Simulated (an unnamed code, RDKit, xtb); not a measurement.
**Isomers of C7H6S, a sample narrowed down**

A sample of isomers of C7H6S is drawn. Aim: find which of them has the lowest free energy at 298.15 K, then its properties. The sample is small against all isomers, and the most stable one of this formula need not be in it.

The funnel: GFN2-xTB relaxations, single points with a density functional, relaxations at PBE0-D3(BJ)/def2-SVP, harmonic vibrations (at GFN2-xTB), and a last energy at a higher level. All values are calculated.

## 1. Possible bonding patterns

Isomers were taken from a list of plausible structures; this is a sample, not all of them. That gives 14 candidates.

| label | SMILES | spin |
| --- | --- | --- |
| c104 | C1=CC1c1ccsc1 | singlet |
| c188 | C#CC#CC1CSC1 | singlet |
| c196 | C#Cc1sccc1C | singlet |
| c208 | CC#CC#C[C@@H]1CS1 | singlet |
| c294 | C#CCC(=C=S)C=C | singlet |
| c306 | C#CCC(=S)C#CC | singlet |
| c370 | CC#C/C=C\C=C=S | singlet |
| c440 | C#Cc1ccc(C)s1 | singlet |
| c471 | C#CCc1cccs1 | singlet |
| c580 | CC#CC1=CC(=S)C1 | singlet |
| c624 | C#C[C@@H]1CC(=C)C1=S | singlet |
| c776 | C#C[C@@H]1CCC1=C=S | singlet |
| c867 | C#C/C=C(/C#C)SC | singlet |
| c912 | C#CC#C/C=C/SC | singlet |

Candidates are built by distance geometry, with a force field where one applies, in up to four conformers (letters a to d).

## 2. Cheap relaxation of all starts

All 16 starts are relaxed the same way. One of them, c370b (taken from a list of plausible isomers, embedded by distance geometry and MMFF94), in full:

The input, start.xyz:

```xyz
14
c370b
C      2.602067    -0.817029     1.860923
C      2.096862    -0.810555     0.491114
C      1.673894    -0.777843    -0.585236
C      1.205653    -0.806961    -1.935505
C     -0.089545    -1.023713    -2.314283
C     -1.230729    -1.269280    -1.458149
C     -1.211448    -1.888406    -0.284702
S     -1.286926    -2.748093     1.265221
H      1.922004    -0.283700     2.531848
H      2.758203    -1.807383     2.259126
H      3.561134    -0.270949     1.936917
H      1.932454    -0.641575    -2.704869
H     -0.363088    -0.955643    -3.332570
H     -2.217750    -1.035944    -1.904491
```

Run with:

```sh
$ xtb start.xyz --gfn 2 --opt
```

Log, cut to the lines that bear on the results:

```text
* xtb version 6.7.1
[...]
          :  # basis functions                  44          :
[...]
          :  # electrons                        40          :
[...]
          :  Hamiltonian                  GFN2-xTB          :
[...]
          :  net charge                          0          :
          :  unpaired electrons                  0          :
[...]
   *** convergence criteria satisfied after 14 iterations ***
[...]
   *** GEOMETRY OPTIMIZATION CONVERGED AFTER 44 ITERATIONS ***
[...]
   *** convergence criteria satisfied after 3 iterations ***
[...]
         ::                     SUMMARY                     ::
         :::::::::::::::::::::::::::::::::::::::::::::::::::::
         :: total energy             -21.156284065327 Eh    ::
         :: gradient norm              0.000404750151 Eh/a0 ::
         :: HOMO-LUMO gap              1.675588257657 eV    ::
         ::.................................................::
         :: SCC energy               -21.590564176368 Eh    ::
         :: -> isotropic ES            0.003976391504 Eh    ::
         :: -> anisotropic ES          0.000850448434 Eh    ::
         :: -> anisotropic XC          0.016504879249 Eh    ::
         :: -> dispersion             -0.011636972437 Eh    ::
         :: repulsion energy           0.434280111041 Eh    ::
         :: add. restraining           0.000000000000 Eh    ::
         :: total charge              -0.000000000000 e     ::
         :::::::::::::::::::::::::::::::::::::::::::::::::::::
[...]
        20        2.0000           -0.3529767              -9.6050 (HOMO)
        21                         -0.2914000              -7.9294 (LUMO)
[...]
     #   Z          covCN         q      C6AA      α(0)
     1   6          3.753    -0.085    22.180     6.716
     2   6          1.961    -0.036    32.022     9.138
     3   6          1.978    -0.047    32.310     9.179
     4   6          2.895    -0.022    28.559     8.762
     5   6          2.909    -0.023    28.569     8.764
     6   6          2.906    -0.063    29.578     8.918
     7   6          1.963     0.077    29.128     8.716
     8  16          0.989    -0.137   144.858    20.357
     9   1          0.924     0.063     2.169     2.303
    10   1          0.925     0.058     2.219     2.329
    11   1          0.925     0.058     2.222     2.331
    12   1          0.926     0.042     2.423     2.434
    13   1          0.926     0.033     2.548     2.496
    14   1          0.925     0.081     1.968     2.194
[...]
     #   Z sym  total        # sym  WBO       # sym  WBO       # sym  WBO
 ---------------------------------------------------------------------------
     1   6      3.996 --     2      1.080    11      0.960    10      0.959
                             9      0.952
     2   6      3.978 --     3      2.661     1      1.080     5      0.115
     3   6      3.980 --     2      2.661     4      1.164
     4   6      3.991 --     5      1.693     3      1.164    12      0.950
     5   6      3.978 --     4      1.693     6      1.131    13      0.969
                             2      0.115
     6   6      3.969 --     7      1.724     5      1.131    14      0.894
                             8      0.190
     7   6      3.910 --     8      1.971     6      1.724
     8  16      2.384 --     7      1.971     6      0.190
     9   1      0.996 --     1      0.952
    10   1      0.992 --     1      0.959
[...]
molecular dipole:
                 x           y           z       tot (Debye)
 q only:        0.204       0.076      -0.257
   full:        0.204       0.094      -0.415       1.200
molecular quadrupole (traceless):
[...]
          | TOTAL ENERGY              -21.156284065327 Eh   |
          | GRADIENT NORM               0.000404750151 Eh/α |
          | HOMO-LUMO GAP               1.675588257657 eV   |
           -------------------------------------------------
[...]
```

## 3. Distinct minima at GFN2-xTB

16 of the 16 relaxations converged. 16 distinct structures remain:

| label | start | SMILES after | spin | energy (kcal/mol) |
| --- | --- | --- | --- | --- |
| c196a | drawn | C#Cc1sccc1C | singlet | 0.0 |
| c440a | drawn | C#Cc1ccc(C)s1 | singlet | 0.3 |
| c471a | drawn | C#CCc1cccs1 | singlet | 6.2 |
| c104a | drawn | C1=CC1c1ccsc1 | singlet | 24.6 |
| c580a | drawn | CC#CC1=CC(=S)C1 | singlet | 27.1 |
| c370b | drawn | CC#C/C=C\C=C=S | singlet | 32.0 |
| c370a | drawn | CC#C/C=C\C=C=S | singlet | 32.2 |
| c624a | drawn | C#C[C@@H]1CC(=C)C1=S | singlet | 33.2 |
| c776a | drawn | C#C[C@@H]1CCC1=C=S | singlet | 34.9 |
| c208a | drawn | CC#CC#C[C@@H]1CS1 | singlet | 36.4 |
| c188a | drawn | C#CC#CC1CSC1 | singlet | 42.6 |
| c306a | drawn | C#CCC(=S)C#CC | singlet | 43.5 |
| c294a | drawn | C#CCC(=C=S)C=C | singlet | 44.6 |
| c294b | drawn | C#CCC(=C=S)C=C | singlet | 45.1 |
| c912a | drawn | C#CC#C/C=C/SC | singlet | 51.3 |
| c867a | drawn | C#C/C=C(/C#C)SC | singlet | 56.3 |

## 4. Single points on the low minima

A choice of the minima (the low ones first, few conformers of a pattern, up to a cap) and the lowest that fell apart get a single point at r2SCAN-D4/def2-SVP on the tight-binding geometry, and one at HF/STO-3G for comparison. The lowest singlets are also tried as triplets at the same geometry (label ending in t). The first, c196a:

The input, input.yaml:

```yaml
crystal:
  periodic: [false, false, false]
  atoms:
    - {symbol: C, position_ang: [-2.821188, -1.635722, -0.464245]}
    - {symbol: C, position_ang: [-2.265265, -0.639840, -0.083056]}
    - {symbol: C, position_ang: [-1.625078, 0.525622, 0.348680]}
    - {symbol: C, position_ang: [-0.976987, 2.854769, 0.803891]}
    - {symbol: C, position_ang: [-0.106326, 1.957013, 1.332987]}
    - {symbol: C, position_ang: [-0.465490, 0.613842, 1.080337]}
    - {symbol: C, position_ang: [0.310644, -0.574572, 1.543693]}
    - {symbol: S, position_ang: [-2.275053, 2.098005, -0.027721]}
    - {symbol: H, position_ang: [-3.291563, -2.514550, -0.789900]}
    - {symbol: H, position_ang: [-0.938849, 3.924985, 0.850173]}
    - {symbol: H, position_ang: [0.770350, 2.238367, 1.889546]}
    - {symbol: H, position_ang: [-0.314355, -1.221983, 2.157863]}
    - {symbol: H, position_ang: [1.173357, -0.260697, 2.125316]}
    - {symbol: H, position_ang: [0.654077, -1.161182, 0.691917]}
basis:
  gaussian:
    orbitals: def2-SVP
hamiltonian:
  xc: {name: r2SCAN}
  dispersion: d4
scf:
  lower_state_search: off
```

Run with:

```sh
$ dft run input.yaml --threads 4 --pin off --max-ram 7830MiB --events-out events.jsonl --progress --plain --runs-dir runs
```

Log, cut to the lines that bear on the results:

```text
Warning: RAYON_NUM_THREADS=4 ignored (pool sized by the plan → 4); use --threads N
Functional definition: r2SCAN
  name "r2SCAN"
[...]
1659 factors; their error is unknown
[...]
mean field -18176.12680154 eV, -667.9603397355 hartree, gradient 4.2e-6 eV, S^2 0.000000; 0 other end points of the search recorded, 0 dependent functions left out
reference -18176.12681207 eV, -667.9603401223 hartree; 32, 32 occupied and 114, 114 virtual orbitals, 1659 factors
Total energy: -18176.23905225 eV, -667.9644648728 hartree
Checks for a lower state left out: stability, starts, cluster_reference, orbital_swaps, neighbouring_geometries, increment
```

It took 1.9 s on 4 threads of Arm Neoverse V1, shared host; peak memory 0.2 GiB.

Relative energies in kcal/mol, each column from its lowest structure that stays in one piece:

| label | SMILES | spin | GFN2-xTB | HF/STO-3G | r2SCAN-D4/def2-SVP |
| --- | --- | --- | --- | --- | --- |
| c196a | C#Cc1sccc1C | singlet | 0.0 | 0.7 | 0.0 |
| c440a | C#Cc1ccc(C)s1 | singlet | 0.3 | 0.0 | 0.0 |
| c471a | C#CCc1cccs1 | singlet | 6.2 | 8.9 | 9.7 |
| c104a | C1=CC1c1ccsc1 | singlet | 24.6 | 34.3 | 23.1 |
| c580a | CC#CC1=CC(=S)C1 | singlet | 27.1 | 47.4 | 30.3 |
| c440at | C#Cc1ccc(C)s1 | triplet | – | – | 68.0 |
| c196at | C#Cc1sccc1C | triplet | – | – | 68.5 |
| c471at | C#CCc1cccs1 | triplet | – | – | 94.2 |

## 5. Third filter: density-functional geometries

3 candidates are relaxed at PBE0-D3(BJ)/def2-SVP (chosen among the lowest in one piece). The first, c196a:

input.yaml, as its differences from that of step 4:

```diff
@@ -1 +1,4 @@
+basis:
+  gaussian:
+    orbitals: def2-SVP
 crystal:
@@ -17,9 +20,8 @@
     - {symbol: H, position_ang: [0.654077, -1.161182, 0.691917]}
-basis:
-  gaussian:
-    orbitals: def2-SVP
 hamiltonian:
-  xc: {name: r2SCAN}
-  dispersion: d4
+  xc: pbe0
+  dispersion: d3bj
 scf:
   lower_state_search: off
+relax:
+  f_tol: 0.006
```

Run with:

```sh
$ dft run input.yaml --threads 4 --pin off --max-ram 7830MiB --events-out events.jsonl --progress --plain --runs-dir runs
```

Log, cut to the lines that bear on the results:

```text
Warning: RAYON_NUM_THREADS=4 ignored (pool sized by the plan → 4); use --threads N
[...]
Functional definition: PBE0
  name "PBE0"
[...]
1671 factors; integrals over basis functions are off by at most 3.2e-4 eV
[...]
mean field -18168.70300047 eV, -667.6875200780 hartree, gradient 2.0e-6 eV, S^2 0.000000; 0 other end points of the search recorded, 0 dependent functions left out
[...]
reference -18168.70302871 eV, -667.6875211158 hartree; 32, 32 occupied and 114, 114 virtual orbitals, 1671 factors
relax step   1: F+E_penalty+E_count = -18169.07353842 eV  Δ(F+E_penalty+E_count) = +0.000e0 eV  max|allowed force component| = 9.055e-1 eV/Å  Δτ_max = 0.0000 Å  (18 SCF iters, accepted)
[...]
relax step   7: F+E_penalty+E_count = -18169.13377199 eV  Δ(F+E_penalty+E_count) = -5.319e-5 eV  max|allowed force component| = 1.334e-2 eV/Å  Δτ_max = 0.0033 Å  (14 SCF iters, accepted)
[...]
Atom 5 at    -0.458781     0.618026     1.082869 Å, force    -0.001320    -0.002839    -0.000784 eV/Å
Atom 6 at     0.312895    -0.576823     1.542289 Å, force    -0.001211     0.001583    -0.001180 eV/Å
Atom 7 at    -2.265741     2.105421    -0.028242 Å, force    -0.002830     0.002526    -0.003920 eV/Å
Atom 8 at    -3.320142    -2.556239    -0.792879 Å, force    -0.000855    -0.001482    -0.001167 eV/Å
Atom 9 at    -0.939243     3.962640     0.851512 Å, force    -0.001381    -0.000773    -0.000647 eV/Å
Atom 10 at     0.782738     2.261819     1.905043 Å, force     0.002027    -0.001220     0.000044 eV/Å
Atom 11 at    -0.315356    -1.246316     2.149838 Å, force     0.000057    -0.000548    -0.000639 eV/Å
Atom 12 at     1.181417    -0.279129     2.145053 Å, force     0.000001     0.000225     0.000976 eV/Å
Atom 13 at     0.675492    -1.168271     0.687016 Å, force     0.001060    -0.000241     0.000150 eV/Å
Dipole moment:     0.192255     0.016973     0.120735 e Å
Checks for a lower state left out: stability, starts, cluster_reference, orbital_swaps, neighbouring_geometries, increment
```

Run time: 18 s. Hardware: 4 threads of Arm Neoverse V1, shared host; peak memory 0.4 GiB.

Energy change by step (eV): 0.0000, -0.0560, -0.0596, -0.0600, -0.0600, -0.0602, -0.0602, -0.0603.

After the run. Bond lengths: C1–C2 1.215 Å, C2–C3 1.412 Å, C4–C5 1.372 Å, C3–C6 1.388 Å, C5–C6 1.422 Å, C6–C7 1.495 Å, C3–S8 1.735 Å, C4–S8 1.710 Å, C1–H9 1.074 Å, C4–H10 1.089 Å, C5–H11 1.091 Å, C7–H12 1.101 Å, C7–H13 1.098 Å, C7–H14 1.101 Å. Some angles: C1–C2–C3 179.4°, C2–C3–C6 127.1°, C2–C3–S8 121.2°, C6–C3–S8 111.6°, C4–C5–C6 113.4°, C5–C4–S8 112.0°, C3–C6–C5 111.4°, C3–C6–C7 123.5°, C5–C6–C7 125.2°, C3–S8–C4 91.7°.

## 6. After refinement

| label | spin | r2SCAN-D4/def2-SVP (kcal/mol) | PBE0-D3(BJ)/def2-SVP, relaxed (kcal/mol) | time |
| --- | --- | --- | --- | --- |
| c196a | singlet | 0.0 | 0.0 | 18 s |
| c440a | singlet | 0.0 | 0.0 | 17 s |
| c471a | singlet | 9.7 | 7.7 | 61 s |

c196a: Bond lengths: C1–C2 1.215 Å, C2–C3 1.412 Å, C4–C5 1.372 Å, C3–C6 1.388 Å, C5–C6 1.422 Å, C6–C7 1.495 Å, C3–S8 1.735 Å, C4–S8 1.710 Å, C1–H9 1.074 Å, C4–H10 1.089 Å, C5–H11 1.091 Å, C7–H12 1.101 Å, C7–H13 1.098 Å, C7–H14 1.101 Å. Some angles: C1–C2–C3 179.4°, C2–C3–C6 127.1°, C2–C3–S8 121.2°, C6–C3–S8 111.6°, C4–C5–C6 113.4°, C5–C4–S8 112.0°, C3–C6–C5 111.4°, C3–C6–C7 123.5°, C5–C6–C7 125.2°, C3–S8–C4 91.7°.

c440a: Bond lengths: C1–C2 1.215 Å, C2–C3 1.413 Å, C3–C4 1.380 Å, C4–C5 1.417 Å, C5–C6 1.375 Å, C6–C7 1.491 Å, C3–S8 1.739 Å, C6–S8 1.726 Å, C1–H9 1.074 Å, C4–H10 1.090 Å, C5–H11 1.091 Å, C7–H12 1.099 Å, C7–H13 1.102 Å, C7–H14 1.102 Å. Some angles: C1–C2–C3 179.4°, C2–C3–C4 128.7°, C2–C3–S8 120.8°, C4–C3–S8 110.5°, C3–C4–C5 112.8°, C4–C5–C6 113.5°, C5–C6–C7 128.3°, C5–C6–S8 110.7°, C7–C6–S8 121.1°, C3–S8–C6 92.4°.

c471a: Bond lengths: C1–C2 1.210 Å, C2–C3 1.459 Å, C3–C4 1.502 Å, C4–C5 1.372 Å, C5–C6 1.424 Å, C6–C7 1.369 Å, C4–S8 1.727 Å, C7–S8 1.718 Å, C1–H9 1.074 Å, C3–H10 1.106 Å, C3–H11 1.102 Å, C5–H12 1.092 Å, C6–H13 1.091 Å, C7–H14 1.089 Å. Some angles: C1–C2–C3 179.2°, C2–C3–C4 114.5°, C3–C4–C5 127.6°, C3–C4–S8 121.4°, C5–C4–S8 110.9°, C4–C5–C6 113.0°, C5–C6–C7 112.3°, C6–C7–S8 111.7°, C4–S8–C7 92.1°, C2–C1–H9 179.6°.

## 7. Harmonic analysis of the finalists

The lowest few in one piece go on as finalists. In this search the thermal terms come from GFN2-xTB at its own nearest minimum. The first, c196a:

The input, start.xyz:

```xyz
14
c196a
C     -2.831259    -1.657740    -0.465408
C     -2.279494    -0.640164    -0.095666
C     -1.628816     0.534330     0.340630
C     -0.982739     2.875427     0.799954
C     -0.102697     1.971076     1.337470
C     -0.458781     0.618026     1.082869
C      0.312895    -0.576823     1.542289
S     -2.265741     2.105421    -0.028242
H     -3.320142    -2.556239    -0.792879
H     -0.939243     3.962640     0.851512
H      0.782738     2.261819     1.905043
H     -0.315356    -1.246316     2.149838
H      1.181417    -0.279129     2.145053
H      0.675492    -1.168271     0.687016
```

Run with:

```sh
$ xtb start.xyz --gfn 2 --ohess tight
```

Log, cut to the lines that bear on the results:

```text
* xtb version 6.7.1
[...]
          :  # basis functions                  44          :
[...]
          :  # electrons                        40          :
[...]
          :  Hamiltonian                  GFN2-xTB          :
[...]
          :  net charge                          0          :
          :  unpaired electrons                  0          :
[...]
   *** convergence criteria satisfied after 13 iterations ***
[...]
   *** GEOMETRY OPTIMIZATION CONVERGED AFTER 6 ITERATIONS ***
[...]
   *** convergence criteria satisfied after 3 iterations ***
[...]
         ::                     SUMMARY                     ::
         :::::::::::::::::::::::::::::::::::::::::::::::::::::
         :: total energy             -21.207210567868 Eh    ::
         :: gradient norm              0.000443971320 Eh/a0 ::
         :: HOMO-LUMO gap              3.271296177977 eV    ::
         ::.................................................::
         :: SCC energy               -21.612693339493 Eh    ::
         :: -> isotropic ES            0.002537554860 Eh    ::
         :: -> anisotropic ES          0.001971775663 Eh    ::
         :: -> anisotropic XC          0.016883061851 Eh    ::
         :: -> dispersion             -0.012119098088 Eh    ::
         :: repulsion energy           0.405482771625 Eh    ::
         :: add. restraining           0.000000000000 Eh    ::
         :: total charge              -0.000000000000 e     ::
         :::::::::::::::::::::::::::::::::::::::::::::::::::::
[...]
        20        2.0000           -0.3740399             -10.1781 (HOMO)
        21                         -0.2538220              -6.9068 (LUMO)
[...]
molecular dipole:
                 x           y           z       tot (Debye)
 q only:        0.255      -0.124       0.157
   full:        0.438      -0.155       0.271       1.367
molecular quadrupole (traceless):
[...]
          | TOTAL ENERGY              -21.207210567861 Eh   |
          | TOTAL ENTHALPY            -21.097952110860 Eh   |
          | TOTAL FREE ENERGY         -21.138451375999 Eh   |
          | GRADIENT NORM               0.000444021939 Eh/α |
[...]
```

## 8. Thermal terms of the finalists

As xtb prints them, at 298.15 K, with its own treatment of low modes:

| label | SMILES | spin | lowest mode (cm⁻¹) | zero-point (kcal/mol) | G − E (kcal/mol) |
| --- | --- | --- | --- | --- | --- |
| c196a | C#Cc1sccc1C | singlet | 76i | 63.3 | 43.1 |
| c440a | C#Cc1ccc(C)s1 | singlet | 69 | 63.3 | 42.5 |
| c471a | C#CCc1cccs1 | singlet | 19 | 63.6 | 43.0 |

c196a keeps an imaginary mode, so the thermal terms were not taken at a true minimum.

## 9. Last filter: a higher level

Each finalist gets a single point at CCSD(T)/def2-SVP + MP2/def2-TZVPP - MP2/def2-SVP.

c196a, CCSD(T)/def2-SVP:

The input, input.yaml:

```yaml
crystal:
  periodic: [false, false, false]
  atoms:
    - {symbol: C, position_ang: [-2.831259, -1.657740, -0.465408]}
    - {symbol: C, position_ang: [-2.279494, -0.640164, -0.095666]}
    - {symbol: C, position_ang: [-1.628816, 0.534330, 0.340630]}
    - {symbol: C, position_ang: [-0.982739, 2.875427, 0.799954]}
    - {symbol: C, position_ang: [-0.102697, 1.971076, 1.337470]}
    - {symbol: C, position_ang: [-0.458781, 0.618026, 1.082869]}
    - {symbol: C, position_ang: [0.312895, -0.576823, 1.542289]}
    - {symbol: S, position_ang: [-2.265741, 2.105421, -0.028242]}
    - {symbol: H, position_ang: [-3.320142, -2.556239, -0.792879]}
    - {symbol: H, position_ang: [-0.939243, 3.962640, 0.851512]}
    - {symbol: H, position_ang: [0.782738, 2.261819, 1.905043]}
    - {symbol: H, position_ang: [-0.315356, -1.246316, 2.149838]}
    - {symbol: H, position_ang: [1.181417, -0.279129, 2.145053]}
    - {symbol: H, position_ang: [0.675492, -1.168271, 0.687016]}
basis:
  gaussian:
    orbitals: def2-SVP
correlation:
  method: ccsd_t
  frozen_orbitals: {S: 5, H: 0, C: 1}
```

Run with:

```sh
$ dft run input.yaml --threads 4 --pin off --max-ram 7830MiB --events-out events.jsonl --progress --plain --runs-dir runs
```

Log, cut to the lines that bear on the results:

```text
Warning: RAYON_NUM_THREADS=4 ignored (pool sized by the plan → 4); use --threads N
Functional definition: HF
  name "HF"
[...]
1494 factors; integrals over basis functions are off by at most 1.1e-3 eV
[...]
mean field -18114.43843096 eV, -665.6933339302 hartree, gradient 2.0e-6 eV, S^2 0.000000; 0 other end points of the search recorded, 0 dependent functions left out; unrestricted orbitals would lower it
12 core orbitals not correlated: weight in the atoms' cores, before any rotation towards them, 1.000 or more for the frozen orbitals, at most 0.000 for the correlated occupied ones
reference -18114.43843096 eV, -665.6933339302 hartree; 20, 20 occupied and 114, 114 virtual orbitals, 1494 factors
second order -28.54101470 eV of doubles, -0.00000000 eV of singles
cycle   1  -28.69161954 eV  change   -1.5e-1 eV  update   1.4e-1
[...]
cycle  10  -29.78825818 eV  change    4.9e-5 eV  update   2.7e-5
perturbative correction -1.35870226 eV, -0.0499313870 hartree
Total energy: -18145.58539139 eV, -666.8379636141 hartree
```

It took 28 s on 4 threads of Arm Neoverse V1, shared host; peak memory 1.3 GiB.

[end of part 1 of 2]
